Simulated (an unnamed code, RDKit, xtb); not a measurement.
# C4H11BOSi: which of the isomers drawn lies lowest?

Which of a sample of isomers of C4H11BOSi is the most stable in the gas at 298.15 K, and what are its properties? The sample is small against all isomers, and the most stable one of this formula need not be in it.

The funnel: GFN2-xTB relaxations, single points with a density functional, relaxations at r2SCAN-D4/def2-SVP, harmonic vibrations (at GFN2-xTB), and a last energy at a higher level. All values are calculated.

**1. Possible bonding patterns**

Isomers were taken from a list of plausible structures; this is a sample, not all of them. That gives 14 candidates.

```
label               SMILES     spin
 c034      B/C=C\CCO[SiH3]  singlet
 c042      CB(C)C[SiH2]C=O  singlet
 c255  [SiH3]O[C@@H]1CBCC1  singlet
 c313  B[C@H](C=C)OC[SiH3]  singlet
 c344      C=C(C)[SiH2]OBC  singlet
 c358  CO[C@@H]1CCB[SiH2]1  singlet
 c428  [SiH3]O[C@@H]1BCCC1  singlet
 c453      C=CO[SiH2]B(C)C  singlet
 c468      C=C[Si@H](C)BOC  singlet
 c479      C/C=C/BO[SiH2]C  singlet
 c523        C=CCBCO[SiH3]  singlet
 c540  B[C@@H]1C[SiH2]CCO1  singlet
 c692  [SiH3]C[C@@H]1CBOC1  singlet
 c998       [SiH3]OB1CCCC1  singlet
```

Candidates are built by distance geometry, with a force field where one applies, in up to four conformers (letters a to d).

**2. Search with GFN2-xTB**

All 49 starts are relaxed the same way. One of them, c468d (taken from a list of plausible isomers, embedded by distance geometry and UFF), in full:

Contents of start.xyz:

```xyz
18
c468d
C     -3.063151     1.161233    -0.468509
C     -2.093141     0.825633    -1.286350
C      0.747543     0.059941    -2.147492
C     -0.512889    -0.695854     2.779891
B     -0.420596    -1.114774     0.459226
O     -1.304010    -1.137920     1.636796
Si    -0.409174     0.445216    -0.695204
H     -4.030504     1.400911    -0.850036
H     -2.853152     1.242920     0.623996
H     -2.305573     0.797149    -2.367698
H      0.140845     1.587163     0.066898
H      0.788780     0.964899    -2.807559
H      0.384613    -0.825242    -2.692377
H      1.788765    -0.159120    -1.806410
H      0.165457    -2.083575     0.148622
H     -0.153730     0.355984     2.609323
H      0.338584    -1.379140     2.940203
H     -1.155856    -0.686532     3.643075
```

The run is started by

```sh
$ xtb start.xyz --gfn 2 --opt
```

Log, shortened:

```text
* xtb version 6.7.1
[...]
          :  # basis functions                  45          :
[...]
          :  # electrons                        40          :
[...]
          :  Hamiltonian                  GFN2-xTB          :
[...]
          :  net charge                          0          :
          :  unpaired electrons                  0          :
[...]
   *** convergence criteria satisfied after 14 iterations ***
[...]
   *** GEOMETRY OPTIMIZATION CONVERGED AFTER 68 ITERATIONS ***
[...]
   *** convergence criteria satisfied after 3 iterations ***
[...]
         ::                     SUMMARY                     ::
         :::::::::::::::::::::::::::::::::::::::::::::::::::::
         :: total energy             -21.171608587581 Eh    ::
         :: gradient norm              0.000324460781 Eh/a0 ::
         :: HOMO-LUMO gap              3.502438146864 eV    ::
         ::.................................................::
         :: SCC energy               -21.452119875609 Eh    ::
         :: -> isotropic ES            0.046155764637 Eh    ::
         :: -> anisotropic ES          0.005431075398 Eh    ::
         :: -> anisotropic XC          0.008704679690 Eh    ::
         :: -> dispersion             -0.011749201985 Eh    ::
         :: repulsion energy           0.280511288029 Eh    ::
         :: add. restraining           0.000000000000 Eh    ::
         :: total charge               0.000000000000 e     ::
         :::::::::::::::::::::::::::::::::::::::::::::::::::::
[...]
        20        2.0000           -0.3566951              -9.7062 (HOMO)
        21                         -0.2279828              -6.2037 (LUMO)
[...]
     #   Z          covCN         q      C6AA      α(0)
     1   6          2.846    -0.082    30.044     8.983
     2   6          2.780    -0.141    31.597     9.207
     3   6          3.648    -0.208    25.009     7.185
     4   6          3.637     0.022    20.567     6.524
     5   5          2.670     0.239    17.971     7.130
     6   8          1.639    -0.289    18.831     5.858
     7  14          3.603     0.393   100.738    19.275
     8   1          0.926     0.027     2.636     2.539
     9   1          0.926     0.015     2.811     2.622
    10   1          0.925     0.029     2.601     2.522
    11   1          0.910    -0.113     6.031     3.842
    12   1          0.925     0.024     2.679     2.560
    13   1          0.925     0.020     2.739     2.588
    14   1          0.925     0.016     2.798     2.616
[...]
     #   Z sym  total        # sym  WBO       # sym  WBO       # sym  WBO
 ---------------------------------------------------------------------------
     1   6      3.993 --     2      1.997     9      0.980     8      0.974
     2   6      3.961 --     1      1.997    10      0.973     7      0.895
     3   6      3.972 --    12      0.993    14      0.993    13      0.990
                             7      0.897
     4   6      3.949 --     6      0.984    16      0.978    18      0.976
                            17      0.975
     5   5      3.344 --     6      1.368    15      0.962     7      0.849
     6   8      2.376 --     5      1.368     4      0.984
     7  14      3.578 --     3      0.897     2      0.895    11      0.881
                             5      0.849
     8   1      0.999 --     1      0.974
     9   1      1.000 --     1      0.980
    10   1      0.999 --     2      0.973
[...]
molecular dipole:
                 x           y           z       tot (Debye)
 q only:        0.079       0.264       0.570
   full:       -0.123       0.112       0.566       1.500
molecular quadrupole (traceless):
[...]
          | TOTAL ENERGY              -21.171608587581 Eh   |
          | GRADIENT NORM               0.000324460781 Eh/α |
          | HOMO-LUMO GAP               3.502438146864 eV   |
           -------------------------------------------------
[...]
```

Hardware: 4 threads of Arm Neoverse V1, shared host.

**3. What the search left**

49 of the 49 relaxations converged; 3 ended on a minimum already found. 46 distinct structures remain, the lowest 22 here:

| label | start | SMILES after | spin | energy (kcal/mol) | note |
| --- | --- | --- | --- | --- | --- |
| c998a | drawn | [SiH3]OB1CCCC1 | singlet | 0.0 |  |
| c479a | drawn | C/C=C/BO[SiH2]C | singlet | 24.6 |  |
| c479c | drawn | C/C=C/BO[SiH2]C | singlet | 24.6 |  |
| c479d | drawn | C/C=C/BO[SiH2]C | singlet | 24.8 |  |
| c479b | drawn | C/C=C/BO[SiH2]C | singlet | 25.2 |  |
| c344c | drawn | C=C(C)[SiH2]OBC | singlet | 26.3 |  |
| c344b | drawn | C=C(C)[SiH2]OBC | singlet | 26.9 |  |
| c344d | drawn | C=C(C)[SiH2]OBC | singlet | 27.4 |  |
| c255b | drawn | [SiH3]O[C@@H]1CBCC1 | singlet | 34.1 |  |
| c255a | drawn | [SiH3]O[C@@H]1CBCC1 | singlet | 34.2 |  |
| c255c | drawn | [SiH3]O[C@@H]1CBCC1 | singlet | 34.5 |  |
| c428c | drawn | [SiH3]O[C@@H]1BCCC1 | singlet | 38.3 |  |
| c692a | drawn | [SiH3]C[C@@H]1CBOC1 | singlet | 38.8 |  |
| c428a | drawn | [SiH3]O[C@@H]1BCCC1 | singlet | 38.8 |  |
| c692b | drawn | [SiH3]C[C@@H]1CBOC1 | singlet | 39.4 |  |
| c692c | drawn | [SiH3]C[C@@H]1CBOC1 | singlet | 39.8 |  |
| c692d | drawn | [SiH3]C[C@@H]1CBOC1 | singlet | 40.0 |  |
| c428b | drawn | [SiH3]O[C@@H]1BCCC1 | singlet | 40.3 |  |
| c034c | drawn | [SiH3][O+]1[BH2-]C=CCC1 | singlet | 48.3 | bonds changed |
| c034b | drawn | B/C=C\CCO[SiH3] | singlet | 60.1 |  |
| c034a | drawn | B/C=C\CCO[SiH3] | singlet | 60.3 |  |
| c523d | drawn | C=CCBCO[SiH3] | singlet | 65.8 |  |

**4. Second filter: single points**

A choice of the minima (the low ones first, few conformers of a pattern, up to a cap) and the lowest that fell apart get a single point at r2SCAN-D4/def2-SVP on the tight-binding geometry, and one at HF/STO-3G for comparison. The lowest singlets are also tried as triplets at the same geometry (label ending in t). Within 30 kcal/mol but not screened, among others: c479d, c479b, c344d. The first, c998a:

Contents of input.yaml:

```yaml
crystal:
  periodic: [false, false, false]
  atoms:
    - {symbol: C, position_ang: [-0.529791, 1.566991, -0.987719]}
    - {symbol: C, position_ang: [0.908368, 1.027380, -1.013856]}
    - {symbol: C, position_ang: [0.774130, -0.497106, -1.063296]}
    - {symbol: C, position_ang: [-0.377074, -0.837627, -0.105470]}
    - {symbol: B, position_ang: [-1.348233, 0.426677, -0.221884]}
    - {symbol: O, position_ang: [-2.581798, 0.510868, 0.222626]}
    - {symbol: Si, position_ang: [-4.118048, 0.597447, 0.678778]}
    - {symbol: H, position_ang: [-4.699107, -0.741639, 0.558212]}
    - {symbol: H, position_ang: [-4.076548, 1.062528, 2.063334]}
    - {symbol: H, position_ang: [-4.802762, 1.543817, -0.205050]}
    - {symbol: H, position_ang: [-0.904402, 1.660624, -2.010542]}
    - {symbol: H, position_ang: [-0.582579, 2.562663, -0.548031]}
    - {symbol: H, position_ang: [1.417716, 1.312985, -0.091206]}
    - {symbol: H, position_ang: [1.488886, 1.411459, -1.853533]}
    - {symbol: H, position_ang: [0.501749, -0.801120, -2.075980]}
    - {symbol: H, position_ang: [1.706875, -0.996700, -0.799187]}
    - {symbol: H, position_ang: [0.007453, -0.906563, 0.915345]}
    - {symbol: H, position_ang: [-0.824823, -1.804512, -0.333033]}
basis:
  gaussian: {orbitals: def2-SVP}
magnetization: {spin_polarized: false, initial_magnetization: 0}
scf: {lower_state_search: "off"}
hamiltonian: {xc: {name: r2SCAN}, dispersion: d4}
```

The run is started by

```sh
$ dft run input.yaml --threads 4 --pin off --max-ram 7830MiB --events-out events.jsonl --progress --plain --runs-dir runs
```

Log, shortened:

```text
Warning: RAYON_NUM_THREADS=4 ignored (pool sized by the plan → 4); use --threads N
Functional definition: r2SCAN
  name "r2SCAN"
[...]
1763 factors; their error is unknown
[...]
mean field -14918.04678491 eV, -548.2281075301 hartree, gradient 6.8e-6 eV, S^2 0.000000; 0 other end points of the search recorded, 0 dependent functions left out
reference -14918.04679848 eV, -548.2281080289 hartree; 31, 31 occupied and 126, 126 virtual orbitals, 1763 factors
Total energy: -14918.15666812 eV, -548.2321456635 hartree
Checks for a lower state left out: stability, starts, cluster_reference, orbital_swaps, neighbouring_geometries, increment
```

Wall time 1.9 s (4 threads of Arm Neoverse V1, shared host); peak memory 0.21 GiB.

Relative energies in kcal/mol, each column from its lowest structure that stays in one piece:

```csv
label,SMILES,spin,GFN2-xTB,HF/STO-3G,r2SCAN-D4/def2-SVP
c998a,[SiH3]OB1CCCC1,singlet,0.0,0.0,0.0
c479c,C/C=C/BO[SiH2]C,singlet,24.6,33.3,9.6
c479a,C/C=C/BO[SiH2]C,singlet,24.6,33.3,9.7
c344c,C=C(C)[SiH2]OBC,singlet,26.3,39.0,16.3
c344b,C=C(C)[SiH2]OBC,singlet,26.9,39.4,16.7
c479ct,C/C=C/BO[SiH2]C,triplet,–,–,95.7
c998at,[SiH3]OB1CCCC1,triplet,–,–,116.2
```

Measured from c998a, GFN2-xTB misplaces c479c by 15 kcal/mol against r2SCAN-D4/def2-SVP, so minima dropped on its energies alone could hide the lowest isomer.

**5. Relaxing the best candidates**

3 candidates are relaxed at r2SCAN-D4/def2-SVP (chosen among the lowest in one piece, one conformer a pattern). The first, c998a:

Changes to input.yaml since step 4:

```diff
@@ -22,5 +22,10 @@
 basis:
-  gaussian: {orbitals: def2-SVP}
-magnetization: {spin_polarized: false, initial_magnetization: 0}
-scf: {lower_state_search: "off"}
-hamiltonian: {xc: {name: r2SCAN}, dispersion: d4}
+  gaussian:
+    orbitals: def2-SVP
+hamiltonian:
+  xc: r2scan
+  dispersion: d4
+scf:
+  lower_state_search: off
+relax:
+  f_tol: 0.006
```

The run is started by

```sh
$ dft run input.yaml --threads 4 --pin off --max-ram 7830MiB --events-out events.jsonl --progress --plain --runs-dir runs
```

Log, shortened:

```text
Warning: RAYON_NUM_THREADS=4 ignored (pool sized by the plan → 4); use --threads N
[...]
[... 2 set-up lines as earlier in the session ...]
[...]
1763 factors; their error is unknown
[...]
mean field -14918.04678315 eV, -548.2281074656 hartree, gradient 3.5e-6 eV, S^2 0.000000; 0 other end points of the search recorded, 0 dependent functions left out
[...]
reference -14918.04679672 eV, -548.2281079643 hartree; 31, 31 occupied and 126, 126 virtual orbitals, 1763 factors
relax step   1: F+E_penalty+E_count = -14918.15665279 eV  Δ(F+E_penalty+E_count) = +0.000e0 eV  max|allowed force component| = 1.941e0 eV/Å  Δτ_max = 0.0000 Å  (17 SCF iters, accepted)
[...]
relax step   6: F+E_penalty+E_count = -14918.33333556 eV  Δ(F+E_penalty+E_count) = -2.366e-4 eV  max|allowed force component| = 1.158e-2 eV/Å  Δτ_max = 0.0057 Å  (13 SCF iters, accepted)
[...]
Atom 9 at    -4.883882     1.563929    -0.169490 Å, force    -0.000259     0.000912     0.000236 eV/Å
Atom 10 at    -0.906416     1.605043    -2.024533 Å, force     0.000904    -0.000290    -0.000746 eV/Å
Atom 11 at    -0.616487     2.587343    -0.587006 Å, force    -0.001003    -0.000998    -0.000575 eV/Å
Atom 12 at     1.446161     1.304530    -0.065444 Å, force    -0.000703    -0.000525     0.000076 eV/Å
Atom 13 at     1.562433     1.439135    -1.827333 Å, force     0.000099     0.000611    -0.000058 eV/Å
Atom 14 at     0.534544    -0.791917    -2.114963 Å, force    -0.000448     0.000358     0.000439 eV/Å
Atom 15 at     1.748537    -1.022194    -0.846399 Å, force     0.000043    -0.000318    -0.000124 eV/Å
Atom 16 at     0.003508    -0.875023     0.914433 Å, force    -0.001205     0.000223    -0.001969 eV/Å
Atom 17 at    -0.832333    -1.828502    -0.313855 Å, force    -0.000532    -0.000702    -0.000384 eV/Å
Dipole moment:    -0.084681     0.004682     0.020316 e Å
Checks for a lower state left out: stability, starts, cluster_reference, orbital_swaps, neighbouring_geometries, increment
```

Wall time 18 s (4 threads of Arm Neoverse V1, shared host); peak memory 0.22 GiB.

Energy change by step (eV): 0.0000, -0.1543, -0.1751, -0.1762, -0.1764, -0.1767, -0.1767.

After the run. Some bond lengths: C1–C2 1.541 Å, C2–C3 1.540 Å, C3–C4 1.541 Å, C1–B5 1.585 Å, C4–B5 1.584 Å, B5–O6 1.353 Å, O6–Si7 1.646 Å, Si7–H8 1.492 Å, Si7–H9 1.490 Å, Si7–H10 1.492 Å, C1–H11 1.111 Å, C1–H12 1.102 Å, C2–H13 1.106 Å, C2–H14 1.103 Å, C3–H15 1.106 Å, C3–H16 1.103 Å. Some angles: C1–C2–C3 105.3°, C2–C1–B5 103.1°, C2–C3–C4 105.3°, C3–C4–B5 103.1°, C1–B5–C4 108.2°, C1–B5–O6 125.9°, C4–B5–O6 125.9°, B5–O6–Si7 176.5°, C1–C2–H13 109.2°, C1–C2–H14 114.1°.

**6. After refinement**

| label | spin | r2SCAN-D4/def2-SVP (kcal/mol) | r2SCAN-D4/def2-SVP, relaxed (kcal/mol) | time |
| --- | --- | --- | --- | --- |
| c998a | singlet | 0.0 | 0.0 | 18 s |
| c479c | singlet | 9.6 | 8.7 | 86 s |
| c344c | singlet | 16.3 | 15.2 | 48 s |

c998a: Some bond lengths: C1–C2 1.541 Å, C2–C3 1.540 Å, C3–C4 1.541 Å, C1–B5 1.585 Å, C4–B5 1.584 Å, B5–O6 1.353 Å, O6–Si7 1.646 Å, Si7–H8 1.492 Å, Si7–H9 1.490 Å, Si7–H10 1.492 Å, C1–H11 1.111 Å, C1–H12 1.102 Å, C2–H13 1.106 Å, C2–H14 1.103 Å, C3–H15 1.106 Å, C3–H16 1.103 Å. Some angles: C1–C2–C3 105.3°, C2–C1–B5 103.1°, C2–C3–C4 105.3°, C3–C4–B5 103.1°, C1–B5–C4 108.2°, C1–B5–O6 125.9°, C4–B5–O6 125.9°, B5–O6–Si7 176.5°, C1–C2–H13 109.2°, C1–C2–H14 114.1°.

c479c: Some bond lengths: C1–C2 1.490 Å, C2–C3 1.352 Å, C3–B5 1.551 Å, B5–O6 1.363 Å, C4–Si7 1.861 Å, O6–Si7 1.683 Å, C1–H8 1.104 Å, C1–H9 1.104 Å, C1–H10 1.100 Å, C2–H11 1.101 Å, C3–H12 1.103 Å, B5–H13 1.217 Å, Si7–H14 1.495 Å, Si7–H15 1.495 Å, C4–H16 1.102 Å, C4–H17 1.101 Å. Some angles: C1–C2–C3 126.6°, C2–C3–B5 121.0°, C3–B5–O6 123.2°, B5–O6–Si7 133.6°, C4–Si7–O6 107.4°, C1–C2–H11 115.8°, C3–C2–H11 117.6°, C2–C1–H8 110.7°, C2–C1–H9 110.7°, C2–C1–H10 112.1°.

c344c: Some bond lengths: C1–C2 1.345 Å, C2–C3 1.506 Å, C4–B5 1.569 Å, B5–O6 1.359 Å, C2–Si7 1.871 Å, O6–Si7 1.675 Å, C1–H8 1.099 Å, C1–H9 1.095 Å, C3–H10 1.104 Å, C3–H11 1.104 Å, C3–H12 1.102 Å, Si7–H13 1.497 Å, Si7–H14 1.492 Å, B5–H15 1.218 Å, C4–H16 1.105 Å, C4–H17 1.105 Å. Some angles: C1–C2–C3 122.7°, C1–C2–Si7 119.6°, C3–C2–Si7 117.8°, C4–B5–O6 124.2°, B5–O6–Si7 140.4°, C2–Si7–O6 108.7°, C2–C1–H8 121.4°, C2–C1–H9 121.7°, C2–C3–H10 111.3°, C2–C3–H11 111.4°.

**7. Vibrations and thermal terms**

The lowest few in one piece go on as finalists. In this search the thermal terms come from GFN2-xTB at its own nearest minimum. The first, c998a:

Contents of start.xyz:

```xyz
18
c998a
C     -0.501991     1.567881    -0.990729
C      0.942241     1.031178    -1.011366
C      0.805194    -0.501390    -1.082557
C     -0.359106    -0.848997    -0.135219
B     -1.300778     0.420670    -0.243999
O     -2.567320     0.510453     0.223613
Si    -4.141095     0.603045     0.697602
H     -4.788308    -0.737590     0.595105
H     -4.184889     1.070579     2.111651
H     -4.883882     1.563929    -0.169490
H     -0.906416     1.605043    -2.024533
H     -0.616487     2.587343    -0.587006
H      1.446161     1.304530    -0.065444
H      1.562433     1.439135    -1.827333
H      0.534544    -0.791917    -2.114963
H      1.748537    -1.022194    -0.846399
H      0.003508    -0.875023     0.914433
H     -0.832333    -1.828502    -0.313855
```

The run is started by

```sh
$ xtb start.xyz --gfn 2 --ohess tight
```

Log, shortened:

```text
* xtb version 6.7.1
[...]
          :  # basis functions                  45          :
[...]
          :  # electrons                        40          :
[...]
          :  Hamiltonian                  GFN2-xTB          :
[...]
          :  net charge                          0          :
          :  unpaired electrons                  0          :
[...]
   *** convergence criteria satisfied after 13 iterations ***
[...]
   *** GEOMETRY OPTIMIZATION CONVERGED AFTER 9 ITERATIONS ***
[...]
   *** convergence criteria satisfied after 3 iterations ***
[...]
         ::                     SUMMARY                     ::
         :::::::::::::::::::::::::::::::::::::::::::::::::::::
         :: total energy             -21.307924153072 Eh    ::
         :: gradient norm              0.000208879280 Eh/a0 ::
         :: HOMO-LUMO gap              4.586063750962 eV    ::
         ::.................................................::
         :: SCC energy               -21.564587254799 Eh    ::
         :: -> isotropic ES            0.053827458233 Eh    ::
         :: -> anisotropic ES          0.005928003623 Eh    ::
         :: -> anisotropic XC          0.006683638778 Eh    ::
         :: -> dispersion             -0.011310649063 Eh    ::
         :: repulsion energy           0.256663101726 Eh    ::
         :: add. restraining           0.000000000000 Eh    ::
         :: total charge              -0.000000000000 e     ::
         :::::::::::::::::::::::::::::::::::::::::::::::::::::
[...]
        20        2.0000           -0.3732490             -10.1566 (HOMO)
        21                         -0.2047139              -5.5705 (LUMO)
[...]
molecular dipole:
                 x           y           z       tot (Debye)
 q only:       -0.417       0.030       0.130
   full:       -0.223       0.016       0.060       0.588
molecular quadrupole (traceless):
[...]
          | TOTAL ENERGY              -21.307924153092 Eh   |
          | TOTAL ENTHALPY            -21.156471840592 Eh   |
          | TOTAL FREE ENERGY         -21.198936220335 Eh   |
          | GRADIENT NORM               0.000209064623 Eh/α |
[...]
```

**8. Thermal terms of the finalists**

As xtb prints them, at 298.15 K, with its own treatment of low modes:

| label | SMILES | spin | lowest mode (cm⁻¹) | zero-point (kcal/mol) | G − E (kcal/mol) |
| --- | --- | --- | --- | --- | --- |
| c998a | [SiH3]OB1CCCC1 | singlet | 55i | 89.2 | 68.4 |
| c479c | C/C=C/BO[SiH2]C | singlet | 20i | 87.1 | 65.1 |
| c344c | C=C(C)[SiH2]OBC | singlet | 19 | 87.0 | 64.2 |

c998a, c479c keep an imaginary mode, so the thermal terms were not taken at a true minimum.

**9. Energies at the top level**

Single points at CCSD(T)/def2-SVP + MP2/def2-TZVPP - MP2/def2-SVP on the refined geometries decide the order.

c998a, CCSD(T)/def2-SVP:

Contents of input.yaml:

```yaml
basis:
  gaussian: {orbitals: def2-SVP}
crystal:
  periodic: [false, false, false]
  atoms:
    - symbol: C
      position_ang: [-0.501991, 1.567881, -0.990729]
    - symbol: C
      position_ang: [0.942241, 1.031178, -1.011366]
    - symbol: C
      position_ang: [0.805194, -0.501390, -1.082557]
    - symbol: C
      position_ang: [-0.359106, -0.848997, -0.135219]
    - symbol: B
      position_ang: [-1.300778, 0.420670, -0.243999]
    - symbol: O
      position_ang: [-2.567320, 0.510453, 0.223613]
    - symbol: Si
      position_ang: [-4.141095, 0.603045, 0.697602]
    - symbol: H
      position_ang: [-4.788308, -0.737590, 0.595105]
    - symbol: H
      position_ang: [-4.184889, 1.070579, 2.111651]
    - symbol: H
      position_ang: [-4.883882, 1.563929, -0.169490]
    - symbol: H
      position_ang: [-0.906416, 1.605043, -2.024533]
    - symbol: H
      position_ang: [-0.616487, 2.587343, -0.587006]
    - symbol: H
      position_ang: [1.446161, 1.304530, -0.065444]
    - symbol: H
      position_ang: [1.562433, 1.439135, -1.827333]
    - symbol: H
      position_ang: [0.534544, -0.791917, -2.114963]
    - symbol: H
      position_ang: [1.748537, -1.022194, -0.846399]
    - symbol: H
      position_ang: [0.003508, -0.875023, 0.914433]
    - symbol: H
      position_ang: [-0.832333, -1.828502, -0.313855]
magnetization: {spin_polarized: false, initial_magnetization: 0}
correlation: {method: ccsd_t, frozen_orbitals: {Si: 5, O: 1, C: 1, B: 1, H: 0}}
```

The run is started by

```sh
$ dft run input.yaml --threads 4 --pin off --max-ram 7830MiB --events-out events.jsonl --progress --plain --runs-dir runs
```

Log, shortened:

```text
Warning: RAYON_NUM_THREADS=4 ignored (pool sized by the plan → 4); use --threads N
Functional definition: HF
  name "HF"
[...]
1591 factors; integrals over basis functions are off by at most 1.3e-3 eV
[...]
mean field -14862.18597953 eV, -546.1752607964 hartree, gradient 7.4e-7 eV, S^2 0.000000; 0 other end points of the search recorded, 0 dependent functions left out
11 core orbitals not correlated: weight in the atoms' cores, before any rotation towards them, 1.000 or more for the frozen orbitals, at most 0.000 for the correlated occupied ones
reference -14862.18597953 eV, -546.1752607964 hartree; 20, 20 occupied and 126, 126 virtual orbitals, 1591 factors
second order -25.05426599 eV of doubles, -0.00000000 eV of singles
cycle   1  -26.36489896 eV  change    -1.3e0 eV  update   1.1e-1
[...]
cycle   9  -27.20602623 eV  change   -1.2e-5 eV  update   1.5e-5
perturbative correction -0.80512364 eV, -0.0295877479 hartree
Total energy: -14890.19712941 eV, -547.2046515676 hartree
```

It took 41 s on 4 threads of Arm Neoverse V1, shared host; peak memory 1.6 GiB.

(Continued in part 2 of 2.)
